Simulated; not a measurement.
# TiC: stress in a strained cell, part 2 of 2

Aim: deform TiC (equal xy, yz and zx engineering shear strains of +2 %) and compute stress, forces and field gradients with LAPW, PAW and all-electron datasets made for the crystal.

DFT PBE; a cell built from a prototype (zincblende type), not taken from measurement. «Crystal datasets» are all-electron PAW datasets made for this crystal.

### 5 All-electron PAW on datasets made for the crystal

The input, input.yaml:

```yaml
crystal:
  lattice:
    - [0.0472825475, 2.387768647, 2.387768647]
    - [2.387768647, 0.0472825475, 2.387768647]
    - [2.387768647, 2.387768647, 0.0472825475]
  atoms:
    - { symbol: Ti, position: [0.0, 0.0, 0.0] }
    - { symbol: C, position: [0.25, 0.25, 0.25] }
kpoints:
  mp_grid: { grid: [15, 15, 15] }
scf:
  occupations: { method: fermi_dirac, width: 0.05 }
hamiltonian:
  xc: pbe
  pseudopotentials: { kind: all_electron, datasets: crystal }
output:
  forces: true
  stress: true
  eigenvalues: true
  efg: { contact_densities: true }
```

Command:

```console
> dft run input.yaml --threads 1 --pin off --max-ram 2048MiB --backend cpu --events-out ev --progress --plain --runs-dir out
```

Standard output:

```text
hamiltonian.pseudopotentials.datasets: crystal makes datasets for this crystal and solves the spheres of its atoms anew in each pass: cutoff 380.0 eV, the density's 1520.0 eV; for an error of 0.50 meV an atom under PBE, 1.0 meV for the cell; an energy difference from a run of another recipe may be off by several times the error for the cell, under r2SCAN by more, where some 0.1 meV an atom stays at smaller errors; C in spheres of 0.894 Å, 4 of its electrons in bands; Ti in spheres of 1.132 Å, 12 of its electrons in bands
Engine: dft
Pseudopotentials: kind: all_electron
Pseudopotential: Ti, paw, valence charge 12, recommended cutoff 380 eV (normal), Koelling and Harmon's equation, gaussian nucleus
Pseudopotential: C, paw, valence charge 4, recommended cutoff 380 eV (normal), Koelling and Harmon's equation, gaussian nucleus
Functional definition: PBE
  parameter kappa = 0.804
  parameter beta = 0.06672455060314922
  exchange = pbe_x(kappa = kappa, mu = beta*pi^2/3)
  correlation = pbe_c(beta = beta)
Crystal: 2 atoms, lattice volume = 26.419 Å³
Basis set: ecut = 380 eV, 435 PW (Γ), exchange–correlation on 48×48×48 points (8 copies of the dense FFT grid, shifted against one another)
Bands: 12, of which v1, the nominal top of the filled ones, is band 8 counted from 1 (7 counted from 0)
Symmetry: 6 space group operations
Space group: R3m (ITA 160), of the structure as read, at distance tolerance 3.0e-5 Å
k-points: 344 of 3375 (time reversal used)
Non-local potential: Ti, projectors of the file, l = 0: 2, l = 1: 2, l = 2: 2
Non-local potential: C, projectors of the file, l = 0: 1, l = 1: 1
PAW form: soft (Blöchl's): semilocal exchange-correlation on the pseudo side does not see the compensation charge
PAW one-centre angular grid: Ti, 590 points (default); XC on its mesh's 1887 points in the sphere
PAW one-centre angular grid: C, 110 points (default); XC on its mesh's 1933 points in the sphere
Initial density: superposition of atomic densities (neutral atoms: chi_scale 0, normalization atom)
Initial wavefunctions: pseudopotential atomic-orbital guess
Functional: x = pbe(κ = 0.804, μ = 0.2195149727645171), c = pbe(β = 0.06672455060314922)
iter 1 solved again at ethr=9.79e-2 eV; its pass at ethr=1.00e-1 eV (dr2=1.57e1 eV) is discarded
SCF iter   1: F=—  HF=-24273.663598 eV  |F-HF|=—  |Δ(HF+E_count)|=         —  Δρ=2.13e-1  dr2=1.57e1  ethr=9.79e-2  ⟨swp⟩=2.0  Hψ=20328  notcnv=0
preconditioner: auto → none  [insulator: Δε(μ)=2.941 eV  Ē_g=8.920 eV  σ=0.050 eV  W_gap=1.00  n_scr=8 (ndim 8)  ℏωp=20.4 eV  f_vac=0.000  D(μ)=0.00/eV (n_scr^D=0)  ε∞_Penn≈6.2]
SCF iter   2: F=—  HF=-24275.072882 eV  |F-HF|=—  |Δ(HF+E_count)|=    1.41e0  Δρ=3.12e-1  dr2=3.05e1  ethr=9.79e-2  ⟨swp⟩=4.1  Hψ=11917  notcnv=0
iter 3 solved again at ethr=1.55e-3 eV; its pass at ethr=9.79e-2 eV (dr2=2.49e-1 eV) is discarded
SCF iter   3: F=—  HF=-24270.497334 eV  |F-HF|=—  |Δ(HF+E_count)|=    4.58e0  Δρ=3.75e-2  dr2=2.22e-1  ethr=1.55e-3  ⟨swp⟩=3.2  Hψ=19181  notcnv=0  defer=14
eigensolver tolerance schedule: the retry pair's looser diagonalisation over-reported the residual by 0.12 of it (diagonalisation noise at 0.12 of the residual, at the tolerance the schedule requests for it); recorded, not acted on — ethr = c·dr2/N_el stays at c = 1.0e-1
SCF iter   4: F=—  HF=-24270.486588 eV  |F-HF|=—  |Δ(HF+E_count)|=   1.07e-2  Δρ=1.83e-2  dr2=4.82e-2  ethr=1.39e-3  ⟨swp⟩=2.1  Hψ=8274  notcnv=0  defer=8
SCF iter   5: F=—  HF=-24270.495495 eV  |F-HF|=—  |Δ(HF+E_count)|=   8.91e-3  Δρ=6.91e-3  dr2=1.28e-2  ethr=3.01e-4  ⟨swp⟩=2.3  Hψ=10093  notcnv=0  defer=52
SCF iter   6: F=—  HF=-24270.493633 eV  |F-HF|=—  |Δ(HF+E_count)|=   1.86e-3  Δρ=1.43e-3  dr2=4.41e-4  ethr=8.02e-5  ⟨swp⟩=3.9  Hψ=9592  notcnv=0  defer=31
SCF iter   7: F=—  HF=-24270.494520 eV  |F-HF|=—  |Δ(HF+E_count)|=   8.87e-4  Δρ=5.87e-4  dr2=8.94e-5  ethr=2.76e-6  ⟨swp⟩=3.0  Hψ=9987  notcnv=0  defer=5
SCF iter   8: F=—  HF=-24270.494520 eV  |F-HF|=—  |Δ(HF+E_count)|=   1.76e-7  Δρ=2.59e-4  dr2=1.86e-5  ethr=5.59e-7  ⟨swp⟩=2.2  Hψ=6999  notcnv=0  defer=3
SCF iter   9: F=—  HF=-24270.494520 eV  |F-HF|=—  |Δ(HF+E_count)|=   3.66e-7  Δρ=4.53e-5  dr2=3.47e-7  ethr=1.16e-7  ⟨swp⟩=3.3  Hψ=7857  notcnv=0  defer=4
SCF iter  10: F=-24270.494520 eV  HF=-24270.494520 eV  |F-HF|=1.71e-8  |Δ(HF+E_count)|=   9.92e-8  Δρ=1.45e-5  dr2=3.36e-8  ethr=2.17e-9  ⟨swp⟩=3.0  Hψ=9036  notcnv=0
SCF 1 converged in 10 iterations: F = -24270.494519 eV  dr2 = 3.36e-8
  Residual-converged pass: ⟨swp⟩=4.2  Hψ=10902  notcnv=0  max |occ|·‖R‖ = 5.3e-6 eV (tolerance 5.3e-6 eV)  dr2=3.26e-8  dr2_onsite=1.69e-8  max |Δocc| = 1.5e-9
SCF converged after 10 iterations
Free energy (F): -24270.494519 eV
Harris-Foulkes:  -24270.494519 eV  (|F-HF|=1.71e-8)
Internal energy: -24270.494375 eV  (E = F + TS)
E sigma→0 (E₀):  -24270.494447 eV
Entropy (-TS):   -0.000144 eV (-0.072 meV/atom)
Past the cutoff: the bands carry plane waves up to 1.75 times it, of which those up to 1.5 times it add -0.000326 eV an atom, each by itself; the spheres take 0.000151 eV an atom off the energy for waves past 1.75 times it
By the cutoff:   a pressure is off by up to 0.006 GPa (1.2 times the spheres' own share and the shells' term, over an atom's volume, and 0.004 GPa: a bound that held against runs at twice the plane waves)
Past the cutoffs: a stress includes 0.0015 GPa for waves and charges beyond them, in addition to the slope of what the spheres take
In the spheres:  the bands' charges fall short by 5.9e-7 e at most (sound up to 1e-3)
Fermi energy:    10.483596 eV
--- Per-component energies (eV) ---
  The terms above E_closure are by the made datasets' own strengths, without shells solved beside the bands.
--- Forces (eV/Å), atoms counted from 1 ---
  atom   1  Ti     0.14724969     0.14724969     0.14724969
  atom   2  C     -0.14724813    -0.14724813    -0.14724813
  max |Σ_I F_I| component: 1.56e-6 eV/Å
--- Stress (GPa, compression-positive) ---
        0.195700      -1.909927      -1.909927
       -1.909927       0.195700      -1.909927
       -1.909927      -1.909927       0.195700
  P = ⅓ Tr σ = 0.1957 GPa (1.957 kbar)
--- PAW observables at the nuclei: V_zz in 10²¹ V/m², potentials from the cell's mean, atoms counted from 1 ---
  atom   1  Ti V_zz =    +0.640935   η = 0.0000   by run symmetry: allowed
            electrostatic potential = -2528.257562 V   contact ρ = 56837.491533 e/Å³
  atom   2  C  V_zz =    +0.137348   η = 0.0000   by run symmetry: allowed
            electrostatic potential = -418.701578 V   contact ρ = 870.383880 e/Å³
--- Band table (eV; the first three rows and the last of 344) ---
  k-point 0: bands = ["-45.9052", "-22.0934", "-22.0733", "-22.0733", "-0.0513", "8.2147", "8.3441", "8.3441", "12.5822", "12.5822"]
  k-point 1: bands = ["-45.9040", "-22.0958", "-22.0823", "-22.0749", "0.0156", "8.2150", "8.2946", "8.3772", "12.5509", "12.5576"]
  k-point 2: bands = ["-45.9009", "-22.1150", "-22.0953", "-22.0795", "0.2079", "8.0352", "8.3555", "8.4679", "12.4799", "12.5040"]
  k-point 343: bands = ["-45.8831", "-22.2941", "-22.1084", "-22.1024", "1.5781", "7.2542", "8.7768", "8.8772", "12.9234", "12.9604"]
```

Wall time 49 s (1 thread, shared host).

Result: pressure 0.20 GPa; gap on the k mesh 0.56 eV (an odd mesh misses the zone boundary); largest force 0.255 eV/Å; Vzz Ti1 0.64 (η = 0.00), C2 0.14 (η = 0.00) (10²¹ V/m²).

### 6 Side by side

Stress (GPa, compression positive):

```tsv
method	xx	yy	zz	yz	xz	xy
LAPW	0.20	0.20	0.20	-1.91	-1.91	-1.91
PAW	0.18	0.18	0.18	-1.91	-1.91	-1.91
crystal datasets	0.20	0.20	0.20	-1.91	-1.91	-1.91
```

Forces (eV/Å):

```tsv
atom	LAPW x	LAPW y	LAPW z	PAW x	PAW y	PAW z	crystal datasets x	crystal datasets y	crystal datasets z
Ti1	0.147	0.147	0.147	0.147	0.147	0.147	0.147	0.147	0.147
C2	-0.147	-0.147	-0.147	-0.147	-0.147	-0.147	-0.147	-0.147	-0.147
```

```
          method  pressure (GPa)  gap on the k mesh (eV)  largest force (eV/Å)  Vzz Ti1 (10²¹ V/m²)  Vzz C2 (10²¹ V/m²)  SCF cycles, all passes     time
            LAPW            0.20                    0.56                 0.255                    –                   –                      10  2.1 min
             PAW            0.18                    0.56                 0.255                 0.63                0.14                       6    9.8 s
crystal datasets            0.20                    0.56                 0.255                 0.64                0.14                      10     49 s
```

### 7 Outcome

What follows sums up all 2 parts.

| quantity | value |
| --- | --- |
| pressure | LAPW 0.20, PAW 0.18, crystal datasets 0.20 GPa |
| largest shear or deviatoric stress (LAPW) | 1.91 GPa |

**Reading.** The largest part of the stress beyond the pressure is 1.91 GPa in size; the atoms are carried along and not relaxed. No run of the undeformed cell stands beside it, so the pressure holds what the given cell had before the change. PAW: stress within 0.02 GPa of LAPW, forces within 1 meV/Å. Crystal datasets: stress within 0.01 GPa of LAPW, forces within 1 meV/Å.
